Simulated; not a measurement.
# In2PtSe2: a trial structure relaxed, part 3 of 3

The task: take a trial cell of In2PtSe2 to zero force and stress.

DFT PBE, scalar-relativistic, plane waves, PAW. Earlier steps stand in the parts before.

### Step 6. Full relaxation

The end of the coarse run is made exact in the group found at a tolerance of 0.06 Å and reduced to its primitive cell.

File input.yaml:

```yaml
crystal:
  lattice:
    - [4.5190852361, 0.0, 0.0]
    - [0.0, 4.5190852361, 0.0]
    - [0.0, 0.0, 5.9402880189]
  atoms:
    - { symbol: In, position: [0.5, 0.0, 0.6105003342] }
    - { symbol: In, position: [0.0, 0.5, 0.6105003342] }
    - { symbol: Pt, position: [0.0, 0.0, 0.8762803745] }
    - { symbol: Se, position: [0.5, 0.0, 0.1417557336] }
    - { symbol: Se, position: [0.0, 0.5, 0.1417557336] }
basis:
  ecutwfc: 420
kpoints:
  mp_grid: { grid: [8, 8, 6] }
hamiltonian:
  xc: pbe
scf:
  occupations: { method: gaussian, width: 0.1 }
output:
  forces: true
  stress: true
  eigenvalues: true
  write_density: true
  write_potential: true
  elf: true
  volumetric_format: npy
relax:
  adjacent_minimum: "off"
  f_tol: 0.01
  max_steps: 80
  cell: { stress_tol: 0.05 }
```

Run with:

```
$ dft run input.yaml --threads 1 --pin off --max-ram 2560MiB --backend cpu --events-out ev --progress --plain --runs-dir out
```

The program printed:

```text
Warning: RAYON_NUM_THREADS=1 ignored (pool sized by the plan → 1); use --threads N
Engine: dft, aarch64-unknown-linux-gnu
Pseudopotentials: kind: paw
Pseudopotential: In, paw, valence charge 13, recommended cutoff 420 eV (normal), In.paw
Pseudopotential: Pt, paw, valence charge 18, recommended cutoff 420 eV (normal), Pt.paw
Pseudopotential: Se, paw, valence charge 16, recommended cutoff 420 eV (normal), Se.paw
Functional definition: PBE
  parameter kappa = 0.804
  parameter beta = 0.06672455060314922
  exchange = pbe_x(kappa = kappa, mu = beta*pi^2/3)
  correlation = pbe_c(beta = beta)
Crystal: 5 atoms, lattice volume = 121.313 Å³
Basis set: ecut = 420 eV, 2371 PW (Γ), exchange–correlation on 64×64×80 points (8 copies of the dense FFT grid, shifted against one another)
Bands: 46, of which v1, the nominal top of the filled ones, is band 38 counted from 1 (37 counted from 0)
Symmetry: 8 space group operations
Space group: P4mm (ITA 99), of the structure as read, at distance tolerance 5.0e-5 Å
k-points: 60 of 384 (time reversal used)
Non-local potential: In, projectors of the file, l = 0: 2, l = 1: 2, l = 2: 2, l = 3: 2
Non-local potential: Pt, projectors of the file, l = 0: 3, l = 1: 2, l = 2: 2, l = 3: 1
Non-local potential: Se, projectors of the file, l = 0: 2, l = 1: 2, l = 2: 3, l = 3: 1
PAW form: soft (Blöchl's): semilocal exchange-correlation on the pseudo side does not see the compensation charge
PAW one-centre angular grid: In, 590 points (default); XC on 64 Gauss nodes
PAW one-centre angular grid: Pt, 590 points (default); XC on 64 Gauss nodes
PAW one-centre angular grid: Se, 590 points (default); XC on 64 Gauss nodes
Initial density: superposition of atomic densities (neutral atoms: chi_scale 0, normalization atom), corrected by the library's trained network
Initial wavefunctions: pseudopotential atomic-orbital guess
Functional: x = pbe(κ = 0.804, μ = 0.2195149727645171), c = pbe(β = 0.06672455060314922)
SCF iter   1: F=—  HF=-34657.259725 eV  |F-HF|=—  |Δ(HF+E_count)|=         —  Δρ=3.64e-3  dr2=2.20e-2  ethr=1.77e-3  ⟨swp⟩=6.7  Hψ=10086  notcnv=0  defer=8
preconditioner: auto → LDOS  [metal: Δε(μ)=0.030 eV  Ē_g=12.456 eV  σ=0.100 eV  W_gap=0.17  n_scr=28 (ndim 8)  ℏωp=23.4 eV  f_vac=0.044  D(μ)=2.42/eV (n_scr^D=14)  β→1.0]
SCF iter   2: F=—  HF=-34657.256372 eV  |F-HF|=—  |Δ(HF+E_count)|=   3.35e-3  Δρ=1.19e-3  dr2=3.08e-3  ethr=2.90e-5  ⟨swp⟩=2.0  Hψ=4098  notcnv=0  defer=24
SCF iter   3: F=—  HF=-34657.255960 eV  |F-HF|=—  |Δ(HF+E_count)|=   4.13e-4  Δρ=4.43e-4  dr2=5.52e-4  ethr=4.05e-6  ⟨swp⟩=2.0  Hψ=4049  notcnv=0  defer=24
SCF iter   4: F=—  HF=-34657.255817 eV  |F-HF|=—  |Δ(HF+E_count)|=   1.42e-4  Δρ=9.10e-5  dr2=1.31e-5  ethr=7.27e-7  ⟨swp⟩=2.0  Hψ=4074  notcnv=0  defer=24
SCF iter   5: F=—  HF=-34657.255803 eV  |F-HF|=—  |Δ(HF+E_count)|=   1.41e-5  Δρ=2.75e-5  dr2=1.54e-6  ethr=1.72e-8  ⟨swp⟩=2.0  Hψ=4060  notcnv=0  defer=24
SCF iter   6: F=—  HF=-34657.255803 eV  |F-HF|=—  |Δ(HF+E_count)|=   2.04e-7  Δρ=8.90e-6  dr2=1.00e-7  ethr=2.03e-9  ⟨swp⟩=2.0  Hψ=4836  notcnv=0  defer=24
SCF iter   7: F=-34657.255804 eV  HF=-34657.255804 eV  |F-HF|=1.96e-9  |Δ(HF+E_count)|=   8.07e-8  Δρ=2.52e-6  dr2=8.58e-9  ethr=1.32e-10  ⟨swp⟩=12.6  Hψ=18053  notcnv=0
SCF 1 converged in 7 iterations: F = -34657.255804 eV  dr2 = 8.58e-9
relax step   1: F+E_penalty+E_count = -34657.25580355 eV  Δ(F+E_penalty+E_count) = +0.000e0 eV  max|allowed force component| = 1.457e-2 eV/Å  Δτ_max = 0.0000 Å  P = -0.102 GPa  Ω = 121.313 Å³  (7 SCF iters, dr2 threshold 1.00e-7 eV, accepted)
Crystal: 5 atoms, lattice volume = 121.128 Å³
Basis set: ecut = 420 eV, 2355 PW (Γ), exchange–correlation on 64×64×80 points (8 copies of the dense FFT grid, shifted against one another)
Initial density: handed on by an earlier stage of this run
Initial wavefunctions: those handed on with the density
iter 1 solved again at ethr=6.80e-7 eV; its pass at ethr=3.10e-3 eV (dr2=5.17e-4 eV) is discarded
SCF iter   1: F=—  HF=-34657.256587 eV  |F-HF|=—  |Δ(HF+E_count)|=         —  Δρ=4.46e-4  dr2=4.10e-4  ethr=6.80e-7  ⟨swp⟩=2.8  Hψ=12419  notcnv=0
preconditioner: auto → LDOS  [metal: Δε(μ)=0.062 eV  Ē_g=12.468 eV  σ=0.100 eV  W_gap=0.32  n_scr=28 (ndim 8)  ℏωp=23.4 eV  f_vac=0.042  D(μ)=2.39/eV (n_scr^D=14)  β→1.0]
SCF iter   2: F=—  HF=-34657.256529 eV  |F-HF|=—  |Δ(HF+E_count)|=   5.87e-5  Δρ=1.91e-4  dr2=5.76e-5  ethr=5.40e-7  ⟨swp⟩=2.0  Hψ=4192  notcnv=0
SCF iter   3: F=—  HF=-34657.256495 eV  |F-HF|=—  |Δ(HF+E_count)|=   3.33e-5  Δρ=1.16e-4  dr2=2.48e-5  ethr=7.58e-8  ⟨swp⟩=2.0  Hψ=4981  notcnv=0
SCF iter   4: F=—  HF=-34657.256489 eV  |F-HF|=—  |Δ(HF+E_count)|=   6.21e-6  Δρ=4.69e-5  dr2=3.40e-6  ethr=3.26e-8  ⟨swp⟩=2.0  Hψ=4056  notcnv=0
SCF iter   5: F=-34657.256488 eV  HF=-34657.256488 eV  |F-HF|=1.38e-7  |Δ(HF+E_count)|=   8.80e-7  Δρ=9.91e-6  dr2=1.68e-7  ethr=4.84e-10  ⟨swp⟩=7.4  Hψ=18396  notcnv=0
SCF 2 converged in 5 iterations: F = -34657.256488 eV  dr2 = 1.68e-7
relax step   2: F+E_penalty+E_count = -34657.25648813 eV  Δ(F+E_penalty+E_count) = -6.846e-4 eV  max|allowed force component| = 1.046e-2 eV/Å  Δτ_max = 0.0021 Å  P = +0.099 GPa  Ω = 121.128 Å³  energy of the carried Pulay correction = +4.395e-5 eV  (5 SCF iters, dr2 threshold 3.67e-7 eV, accepted)
Crystal: 5 atoms, lattice volume = 121.345 Å³
iter 1 solved again at ethr=2.37e-7 eV; its pass at ethr=3.10e-3 eV (dr2=1.80e-4 eV) is discarded
SCF iter   1: F=—  HF=-34657.256552 eV  |F-HF|=—  |Δ(HF+E_count)|=         —  Δρ=1.73e-4  dr2=1.79e-4  ethr=2.37e-7  ⟨swp⟩=2.0  Hψ=11872  notcnv=0
preconditioner: auto → LDOS  [metal: Δε(μ)=0.060 eV  Ē_g=12.460 eV  σ=0.100 eV  W_gap=0.31  n_scr=28 (ndim 8)  ℏωp=23.4 eV  f_vac=0.043  D(μ)=2.40/eV (n_scr^D=14)  β→1.0]
SCF iter   2: F=—  HF=-34657.256535 eV  |F-HF|=—  |Δ(HF+E_count)|=   1.73e-5  Δρ=1.22e-4  dr2=3.28e-5  ethr=2.35e-7  ⟨swp⟩=2.0  Hψ=3416  notcnv=0
SCF iter   3: F=—  HF=-34657.256491 eV  |F-HF|=—  |Δ(HF+E_count)|=   4.39e-5  Δρ=5.11e-5  dr2=6.20e-6  ethr=4.32e-8  ⟨swp⟩=2.0  Hψ=4980  notcnv=0
SCF iter   4: F=—  HF=-34657.256496 eV  |F-HF|=—  |Δ(HF+E_count)|=   4.73e-6  Δρ=1.16e-5  dr2=4.13e-7  ethr=8.15e-9  ⟨swp⟩=2.0  Hψ=3359  notcnv=0
SCF iter   5: F=-34657.256496 eV  HF=-34657.256496 eV  |F-HF|=8.78e-9  |Δ(HF+E_count)|=   6.79e-8  Δρ=2.70e-6  dr2=1.52e-8  ethr=3.69e-11  ⟨swp⟩=6.3  Hψ=16976  notcnv=0
SCF 3 converged in 5 iterations: F = -34657.256496 eV  dr2 = 1.52e-8
relax step   3: F+E_penalty+E_count = -34657.25649577 eV  Δ(F+E_penalty+E_count) = -7.636e-6 eV  max|allowed force component| = 2.626e-3 eV/Å  Δτ_max = 0.0004 Å  P = -0.024 GPa  Ω = 121.345 Å³  energy of the carried Pulay correction = -7.372e-6 eV  (5 SCF iters, dr2 threshold 2.81e-8 eV, accepted)
Initial wavefunctions: pseudopotential atomic-orbital guess (no wavefunctions were taken with the density)
iter 1 solved again at ethr=7.46e-8 eV; its pass at ethr=3.10e-3 eV (dr2=5.67e-5 eV) is discarded
SCF iter   1: F=—  HF=-34657.255741 eV  |F-HF|=—  |Δ(HF+E_count)|=         —  Δρ=1.88e-4  dr2=9.37e-7  ethr=7.46e-8  ⟨swp⟩=3.3  Hψ=16648  notcnv=0
preconditioner: auto → LDOS  [metal: Δε(μ)=0.060 eV  Ē_g=12.461 eV  σ=0.100 eV  W_gap=0.31  n_scr=28 (ndim 8)  ℏωp=23.4 eV  f_vac=0.042  D(μ)=2.40/eV (n_scr^D=14)  β→1.0]
SCF iter   2: F=—  HF=-34657.256503 eV  |F-HF|=—  |Δ(HF+E_count)|=   7.62e-4  Δρ=4.22e-6  dr2=4.15e-8  ethr=1.23e-9  ⟨swp⟩=2.0  Hψ=4044  notcnv=0
SCF iter   3: F=—  HF=-34657.256503 eV  |F-HF|=—  |Δ(HF+E_count)|=   1.30e-8  Δρ=3.54e-6  dr2=2.48e-8  ethr=5.46e-11  ⟨swp⟩=2.3  Hψ=4649  notcnv=0
SCF iter   4: F=—  HF=-34657.256503 eV  |F-HF|=—  |Δ(HF+E_count)|=   6.39e-9  Δρ=5.72e-7  dr2=4.04e-10  ethr=3.27e-11  ⟨swp⟩=2.0  Hψ=4199  notcnv=0
SCF iter   5: F=—  HF=-34657.256503 eV  |F-HF|=—  |Δ(HF+E_count)|=  5.53e-10  Δρ=1.95e-7  dr2=8.93e-11  ethr=1.00e-12  ⟨swp⟩=7.0  Hψ=13563  notcnv=0
SCF iter   6: F=-34657.256503 eV  HF=-34657.256503 eV  |F-HF|=1.46e-11  |Δ(HF+E_count)|=  5.09e-11  Δρ=6.28e-8  dr2=5.78e-12  ethr=1.00e-12  ⟨swp⟩=6.0  Hψ=11886  notcnv=0
SCF 4 converged in 6 iterations: F = -34657.256503 eV  dr2 = 5.78e-12
relax step   4: F+E_penalty+E_count = -34657.25650291 eV  Δ(F+E_penalty+E_count) = -7.146e-6 eV  max|allowed force component| = 2.575e-3 eV/Å  Δτ_max = 0.0000 Å  P = -0.024 GPa  Ω = 121.345 Å³  stress off target by 2.77e-2 GPa  SCF on the basis re-selected at this cell (its energy is not comparable with the rows above)  (6 SCF iters)
basis re-selected at this cell: Δ(F+E_penalty+E_count) = -7.146e-6 eV, ΔP = -0.000 GPa vs the last step (what re-selecting the basis moved, of the pressure what is left beyond the Pulay correction that the steps carried, after the strain that the cell walked since its last selection, with what the two solves' SCF thresholds leave and, on support functions, any second-order correction that the steps lacked; it is no measure of the basis error at this ecutwfc). This SCF's stress stands 2.77e-2 GPa from its target on what of the cell is left free (relax.cell.stress_tol is 5.00e-2 GPa) and its largest allowed force component is 2.57e-3 eV/Å (relax.f_tol is 1.00e-2 eV/Å): within both
SCF converged after 6 iterations
Free energy (F): -34657.256503 eV
Harris-Foulkes:  -34657.256503 eV  (|F-HF|=1.46e-11)
Internal energy: -34657.244498 eV  (E = F + TS)
E sigma→0 (E₀):  -34657.250501 eV
Entropy (-TS):   -0.012005 eV (-2.401 meV/atom)
Fermi energy:    10.414885 eV
--- Per-component energies (eV) ---
  E_band       = -1103.787418
  E_kinetic    = 1356.489184
  E_local      = -9666.500774  (includes V_loc(G=0)·N_el)
  E_nonlocal   = -254.993938
  E_hartree    = 4307.852635
  E_xc         = -899.238077
  E_vxc        = -695.586905  (∫ρ·V_xc dr)
  E_paw        = -21586.991648  (= ΣΔE_a)
  E_vpaw       = -458.899237  (= ΣTr[D̂ρ^β])
  E_aug_tail   = -0.000943  (compensation charges beyond the density's cutoff)
  E_ewald      = -7913.860938
  E_smearing   = -0.012005  (= −TS)
  E_closure    = 0.000000  (closes the sum)
  Σ components = -34657.256503   (vs F -34657.256503, Δ=0.00e0)
--- Forces (eV/Å), atoms counted from 1 ---
  atom   1  In    -0.00000000     0.00000000     0.00052563
  atom   2  In     0.00000000     0.00000000     0.00052563
  atom   3  Pt     0.00000000    -0.00000000     0.00257488
  atom   4  Se     0.00000000    -0.00000000    -0.00181295
  atom   5  Se    -0.00000000     0.00000000    -0.00181295
  max |Σ_I F_I| component: 2.37e-7 eV/Å
--- Stress (GPa, compression-positive) ---
       -0.027740      -0.000000      -0.000000
       -0.000000      -0.027740       0.000000
       -0.000000       0.000000      -0.015810
  P = ⅓ Tr σ = -0.0238 GPa (-0.238 kbar)
--- Band table (eV; the first three rows and the last of 60) ---
  k-point 0: bands = ["-87.8558", "-42.1304", "-42.0908", "-42.0908", "-37.6875", "-37.6847", "-37.6836", "-37.6836", "-37.6433", "-37.6350", "-37.6187", "-37.6187", "-37.6114", "-37.6088", "-4.4552", "-4.3849", "-4.2474", "-4.1326", "-4.1326", "-4.0947", "-3.9775", "-3.9775", "-3.8934", "-3.7334", "-3.4130", "-1.3989", "3.2033", "4.6383", "5.7125", "5.7125", "5.9107", "7.5774", "7.5774", "7.6384", "7.8431", "8.6930", "10.7441", "10.7441", "12.0739", "12.6660", "12.6660", "12.9627", "14.9002", "15.8264", "15.8264", "15.9184"]
  k-point 1: bands = ["-87.8558", "-42.1304", "-42.0908", "-42.0908", "-37.6875", "-37.6847", "-37.6836", "-37.6836", "-37.6433", "-37.6350", "-37.6187", "-37.6187", "-37.6114", "-37.6088", "-4.4167", "-4.3849", "-4.2473", "-4.1329", "-4.1329", "-4.0774", "-3.9776", "-3.9776", "-3.8925", "-3.7334", "-3.4403", "-1.4315", "2.6721", "5.4296", "5.6685", "5.6685", "5.7739", "7.6383", "7.7174", "7.7174", "7.9005", "8.9934", "10.7196", "10.7196", "12.1588", "12.3170", "12.3170", "12.6525", "14.2791", "15.7165", "16.3976", "16.3976"]
  k-point 2: bands = ["-87.8558", "-42.1304", "-42.0908", "-42.0908", "-37.6875", "-37.6847", "-37.6836", "-37.6836", "-37.6433", "-37.6350", "-37.6187", "-37.6187", "-37.6114", "-37.6088", "-4.3848", "-4.3300", "-4.2471", "-4.1334", "-4.1334", "-4.0422", "-3.9778", "-3.9778", "-3.8900", "-3.7334", "-3.5046", "-1.4978", "2.0835", "5.5549", "5.5907", "5.5907", "6.6123", "7.6380", "8.0242", "8.0242", "8.2037", "9.5471", "10.5876", "10.5876", "11.4083", "11.8368", "11.8368", "12.4305", "13.9602", "15.0453", "17.0493", "17.2450"]
  k-point 59: bands = ["-87.8558", "-42.1302", "-42.0911", "-42.0911", "-37.6862", "-37.6862", "-37.6844", "-37.6832", "-37.6392", "-37.6392", "-37.6195", "-37.6181", "-37.6099", "-37.6099", "-4.2696", "-4.2696", "-4.1736", "-4.1625", "-4.0596", "-4.0596", "-3.9742", "-3.9693", "-3.9298", "-3.9298", "-2.4769", "-2.4769", "4.4052", "4.7092", "4.7092", "5.5792", "6.7779", "7.0423", "7.0423", "7.0629", "7.1443", "7.6940", "9.7833", "11.7790", "11.7790", "11.7938", "11.9446", "13.1791", "13.1791", "16.1987", "16.9017", "17.6151"]
--- Relaxed structure (3 steps of the walk, 3 accepted, 1 SCFs on fresh bases) ---
  F+E_penalty+E_count = -34657.25650291 eV   max|allowed force component| = 2.575e-3 eV/Å   (the final SCF, on the basis selected at the relaxed cell)
  cell:  # Å, volume = 121.3445 Å³
    - [4.529629768045072, 6.593045862262193e-35, 2.8130329012318692e-33]
    - [6.593045862262193e-35, 4.529629768045072, 0.0]
    - [3.6977009210784914e-33, 0.0, 5.914183897299638]
  atoms:
    - { symbol: In, position: [0.5, 7.257581685187391e-69, 0.6108006163708355] }
    - { symbol: In, position: [3.0258563162110696e-34, 0.5, 0.6108006163708355] }
    - { symbol: Pt, position: [-1.7047077837808862e-35, 2.0590230357872116e-84, 0.876021654618248] }
    - { symbol: Se, position: [0.5, 1.6823220317054372e-69, 0.14158481137004048] }
    - { symbol: Se, position: [-3.7929748189124684e-34, 0.5, 0.14158481137004048] }
```

Wall time 2.5 min (1 thread of Arm Neoverse V1, shared host); peak memory 0.53 GiB.

Step by step:

| step | energy from step 1 (eV/cell) | largest force component (eV/Å) | pressure (GPa) | volume (Å³) |
| --- | --- | --- | --- | --- |
| 1 | 0.0000 | 0.0146 | -0.10 | 121.31 |
| 2 | -0.0007 | 0.0105 | 0.10 | 121.13 |
| 3 | -0.0007 | 0.0026 | -0.02 | 121.34 |
| 4 | -0.0007 | 0.0026 | -0.02 | 121.34 |

Step 1 is the start. Step 4 repeats the geometry before it on a plane-wave basis chosen anew for that cell, so its energy need not be comparable with the rows above.

|  | before | after | change |
| --- | --- | --- | --- |
| a (Å) | 4.519 | 4.530 | +0.2 % |
| b (Å) | 4.519 | 4.530 | +0.2 % |
| c (Å) | 5.940 | 5.914 | -0.4 % |
| volume (Å³/atom) | 24.26 | 24.27 | 0.0 % |
| shortest distance (Å) | 2.755 | 2.755 | 0.0 % |
| space group (0.01 Å) | P4mm | P4mm | same |

The run keeps the 8 symmetry operations of the start, so it could not have lowered the symmetry.

Density in a lattice plane of the grid's cell (edges 4.53 and 5.91 Å, at 0.000 of the third edge), which holds In and Pt and Se.

Ten even steps from '0' (0.02 e/Å³) to '9' (37.19 e/Å³):
```
211000000000000011
321000000000000012
321000000000000012
211000000000000011
000000000000000000
000000000100000000
000000012221000000
000000012321000000
000000001210000000
000000000000000000
000000000000000000
000000000000000000
000000000000000000
000000000000000000
000000000000000000
000000002320000000
000000016961000000
000000014641000000
000000000100000000
000000000000000000
```
Columns run along the first of these edges and rows up along the second, over one cell in 18 and 20 even steps from the bottom left corner. Atoms in the plane (fractional): In at (0.50, 0.61), Pt at (1.00, 0.88), Se at (0.50, 0.14).

ELF in the same plane.

Ten even steps from '0' (0.00) to '9' (0.79):
```
887433467776433478
888633333333333688
887643322222334678
886544322222344568
765443333333334456
443443321112334434
333433210001233433
333333200000233333
222333310001333322
111222332223322211
000122222222222100
000012333333321000
000013567776531000
000135799999753100
000247899999874200
111258986468985211
212368973237986321
332358984348985323
443347998889974334
765334799999743356
```
Columns run along the first of these edges and rows up along the second, over one cell in 18 and 20 even steps from the bottom left corner. Atoms in the plane (fractional): In at (0.50, 0.61), Pt at (1.00, 0.88), Se at (0.50, 0.14).

Both are smooth fields of the valence electrons: close to the nuclei they are not physical.

The highest ELF values outside the cores: 0.82 beside Se, off the lines to its neighbours, 0.8 Å from Se; 0.78 in the shell around Se, 0.8 Å from Se.

### Step 7. Summary of results

The summary covers parts 1 to 3. Changes of volume or cell count from the first structure of part 1.

```
                              quantity                                                                      value
symmetry at the end (tolerance 0.05 Å)                                                  space group P4mm (No. 99)
                     conventional cell  a = 4.530 Å, b = 4.530 Å, c = 5.914 Å, α = 90.00°, β = 90.00°, γ = 90.00°
                                volume                                                              24.27 Å³/atom
              energy over the elements                                                              -0.08 eV/atom
                       gap on the mesh                                                               none (metal)
```

In words: The space group P4mm (No. 99) is kept, and the volume per atom shrinks by 16.6 % from the first guess. A negative formation energy is needed for stability but isn't enough; other structures and compounds were not set against it here. No finished test with a distortion of lower symmetry is shown, so the end may be a saddle point. The runs treat Pt without spin-orbit coupling. Other magnetic orders were not searched.
